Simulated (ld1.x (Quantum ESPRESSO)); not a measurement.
# Pseudopotential generation for dysprosium: TM, PBE

Task: generate the file, and judge it by its errors in other configurations, its logarithmic derivatives, its ghosts and its cutoff.

Program: ld1.x (Quantum ESPRESSO) 7.5. Reference atom: PBE, scalar-relativistic, spherical and spin-unpolarised. All values are calculated.

## 1. The design

The settings as typed:

```
element                 : dysprosium (Dy, Z = 66)
type                    : norm-conserving Troullier–Martins (Kleinman–Bylander form)
frozen core             : [Xe]
valence charge          : 12
reference configuration : 4f10 5d0 6s2 6p0
partial waves           : 6s (bound): rc 3.45 bohr; 5d (bound, empty): rc 2.40 bohr; 4f (bound): rc 1.25 bohr; 6p (bound, empty): rc 4.20 bohr
local potential         : the p channel
core correction         : a·sin(br)/r model core, default radius (core density twice the valence density)
```

An earlier all-electron run gives the scale for the radii.

All-electron outer shells of the reference configuration (PBE, scalar-relativistic, ld1.x):

| shell | level (eV) | outermost node (bohr) | outermost maximum (bohr) |
| --- | --- | --- | --- |
| 5s | -48.92 | 0.63 | 1.16 |
| 5p | -25.35 | 0.67 | 1.33 |
| 6s | -3.75 | 1.57 | 3.48 |
| 4f | -3.11 | – | 0.54 |
| 5d | -1.17 | 0.76 | 2.11 |
| 6p | -1.16 | 1.93 | 4.82 |

## 2. The generation run

Dy.in reads:

```
 &input
   title='Dy', zed=66., rel=1, dft='PBE', iswitch=3,
   config='[Xe] 4f10 5d0 6s2 6p0',
   nld=4, rlderiv=4.55, eminld=-2.0, emaxld=5.0, deld=0.02
 /
 &inputp
   pseudotype=2, tm=.true., lloc=1,
   nlcc=.true.,
   file_pseudopw='Dy.UPF', file_wfcaegen='ae.wfc', file_wfcncgen='nc.wfc', file_beta='beta', file_chi='chi'
 /
4
6S  1  0   2.00   0.00  3.45  3.45  0.0
5D  3  2   0.00   0.00  2.40  2.40  0.0
4F  4  3  10.00   0.00  1.25  1.25  0.0
6P  2  1   0.00   0.00  4.20  4.20  0.0
 &test
   configts(1)='4f10 5d0 6s2 6p0'
 /
```

Launch:

```sh
$ ld1.x < Dy.in > Dy.out
```

Output in Dy.out (without the banner and most projector matrices):

```text
     Program LD1 v.7.5
     --------------------------- All-electron run ----------------------------

     Dy
     scalar relativistic calculation

     atomic number is 66.00
     dft =PBE   lsd =0 sic =0 latt =0  beta=0.20 tr2=1.0E-14
     Exchange-correlation= PBE
                           (   1   4   3   4   0   0   0)
     mesh =1265 r(mesh) = 100.51885 a.u. xmin = -7.00 dx = 0.01250
     1 Ry =  13.60569312 eV, c = 137.03599908

     n l     nl                  e(Ry)          e(Ha)          e(eV)
     1 0     1S 1( 2.00)     -3944.1473     -1972.0737    -53662.8578
     2 0     2S 1( 2.00)      -656.7874      -328.3937     -8936.0482
     2 1     2P 1( 6.00)      -582.7096      -291.3548     -7928.1676
     3 0     3S 1( 2.00)      -146.1942       -73.0971     -1989.0740
     3 1     3P 1( 6.00)      -123.4577       -61.7288     -1679.7271
     4 0     4S 1( 2.00)       -28.9153       -14.4576      -393.4120
     4 1     4P 1( 6.00)       -21.4321       -10.7160      -291.5981
     3 2     3D 1(10.00)       -94.2416       -47.1208     -1282.2229
     5 0     5S 1( 2.00)        -3.5954        -1.7977       -48.9178
     5 1     5P 1( 6.00)        -1.8631        -0.9315       -25.3485
     4 2     4D 1(10.00)       -11.2462        -5.6231      -153.0128
     4 3     4F 1(10.00)        -0.2284        -0.1142        -3.1081
     5 2     5D 1( 0.00)        -0.0860        -0.0430        -1.1706
     6 0     6S 1( 2.00)        -0.2753        -0.1377        -3.7460
     6 1     6P 1( 0.00)        -0.0852        -0.0426        -1.1592

     final scf error:  4.5E-15 reached in  29 iterations

     Etot =  -24314.518395 Ry,  -12157.259197 Ha, -330815.875713 eV

     Ekin =   26234.785417 Ry,   13117.392708 Ha,  356942.439526 eV
     Encl =  -59505.737388 Ry,  -29752.868694 Ha, -809616.801953 eV
     Eh   =    9482.429443 Ry,    4741.214722 Ha,  129015.025066 eV
     Exc  =    -525.995867 Ry,    -262.997934 Ha,   -7156.538353 eV

     normalization and overlap integrals

     s(1S/1S) =  1.000000  <r> =   0.0211  <r2> =    0.0006  r(max) =   0.0134
     s(2S/2S) =  1.000000  <r> =   0.0898  <r2> =    0.0095  r(max) =   0.0760
     s(2P/2P) =  1.000000  <r> =   0.0795  <r2> =    0.0077  r(max) =   0.0614
     s(3S/3S) =  1.000000  <r> =   0.2345  <r2> =    0.0628  r(max) =   0.2145
     s(3P/3P) =  1.000000  <r> =   0.2334  <r2> =    0.0631  r(max) =   0.2118
     s(4S/4S) =  1.000000  <r> =   0.5299  <r2> =    0.3169  r(max) =   0.4955
     s(4P/4P) =  1.000000  <r> =   0.5616  <r2> =    0.3588  r(max) =   0.5145
     s(3D/3D) =  1.000000  <r> =   0.2121  <r2> =    0.0528  r(max) =   0.1734
     s(5S/5S) =  1.000000  <r> =   1.3013  <r2> =    1.9082  r(max) =   1.1593
     s(5P/5P) =  1.000000  <r> =   1.5468  <r2> =    2.7304  r(max) =   1.3302
     s(4D/4D) =  1.000000  <r> =   0.6098  <r2> =    0.4317  r(max) =   0.5341
     s(4F/4F) =  1.000000  <r> =   0.8818  <r2> =    1.0934  r(max) =   0.5408
     s(5D/5D) =  1.000000  <r> =   3.5232  <r2> =   16.1394  r(max) =   2.1124
     s(6S/6S) =  1.000000  <r> =   4.1141  <r2> =   19.3101  r(max) =   3.4828
     s(6P/6P) =  1.000000  <r> =   5.9474  <r2> =   40.9488  r(max) =   4.8203

     ------------------------ End of All-electron run ------------------------

     --------------------- Generating NC pseudopotential ---------------------

      Generating local pot.: lloc=1, matching radius rcloc =   4.2000

      Computing core charge for nlcc:

       r > 0.79 : true rho core
       r < 0.79 : rho core = a sin(br)/r    a=  41.87  b=   3.25

      Integrated core pseudo-charge :  21.04

      Wfc   6S  rcut= 3.440  Using Troullier-Martins method

      Wfc   5D  rcut= 2.424  Using Troullier-Martins method

      Wfc   4F  rcut= 1.265  Using Troullier-Martins method

     ------------------- End of pseudopotential generation -------------------

     [... the all-electron block is printed once more ...]


     Computing logarithmic derivative in   4.55677
     Computing logarithmic derivative in   4.55677
     Computing the partial wave expansion
     R is outside the sphere for l=    0 j= 0.00
       no projector for channel:   1
     R is outside the sphere for l=    2 j= 0.00
     R is outside the sphere for l=    3 j= 0.00

     ---------------------- Testing the pseudopotential ----------------------

     Dy
     scalar relativistic calculation

     atomic number is 66.00   valence charge is 12.00
     dft =PBE   lsd =0 sic =0 latt =0  beta=0.20 tr2=1.0E-14
     mesh =1265 r(mesh) = 100.51885 xmin = -7.00 dx = 0.01250

     n l     nl             e AE (Ry)        e PS (Ry)    De AE-PS (Ry)
     4 3     4F   1(10.00)       -0.22844       -0.22843       -0.00001
     3 2     5D   1( 0.00)       -0.08603       -0.08603       -0.00000
     1 0     6S   1( 2.00)       -0.27532       -0.27532        0.00000
     2 1     6P   1( 0.00)       -0.08520       -0.08521        0.00000

     eps = 2.6E-15  iter = 15

     Etot =  -24314.518395 Ry,  -12157.259197 Ha, -330815.875713 eV
     Etotps =  -158.746448 Ry,     -79.373224 Ha,   -2159.855458 eV

     Ekin =     304.371775 Ry,     152.185887 Ha,    4141.188964 eV
     Encl =    -195.422634 Ry,     -97.711317 Ha,   -2658.860382 eV
     Ehrt =     114.519980 Ry,      57.259990 Ha,    1558.123702 eV
     Ecxc =     -73.602447 Ry,     -36.801223 Ha,   -1001.412301 eV
     (Ecc =     -43.460866 Ry,     -21.730433 Ha,    -591.315199 eV)
     Epseu=    -308.613123 Ry,    -154.306561 Ha,   -4198.895441 eV

     ---------------------- End of pseudopotential test ----------------------
```

Wall time 2.3 s (1 thread of Neoverse-V1, shared host). This counts the later configuration tests of the new file too.

All-electron and pseudo partial waves u(r) = r·R(r), from the program's wave files:

```csv
r (bohr),4f AE,4f PS
0.210,0.4634,0.1080
0.420,1.0196,0.8157
0.630,1.0592,1.2353
0.840,0.9066,0.9944
1.050,0.7352,0.7414
1.260,0.5888,0.5888
1.470,0.4714,0.4714
1.680,0.3793,0.3793
1.890,0.3073,0.3073
2.100,0.2509,0.2509
2.310,0.2066,0.2066
2.520,0.1716,0.1716
2.730,0.1437,0.1437
2.940,0.1213,0.1213
3.150,0.1031,0.1031
3.360,0.0883,0.0883
3.570,0.0760,0.0760
3.780,0.0658,0.0658
3.990,0.0571,0.0571
4.200,0.0498,0.0498
4.410,0.0435,0.0435
4.620,0.0380,0.0380
4.830,0.0334,0.0334
5.040,0.0293,0.0293
5.250,0.0257,0.0257
5.460,0.0227,0.0227
```

(Part 1 of 2 ends here.)
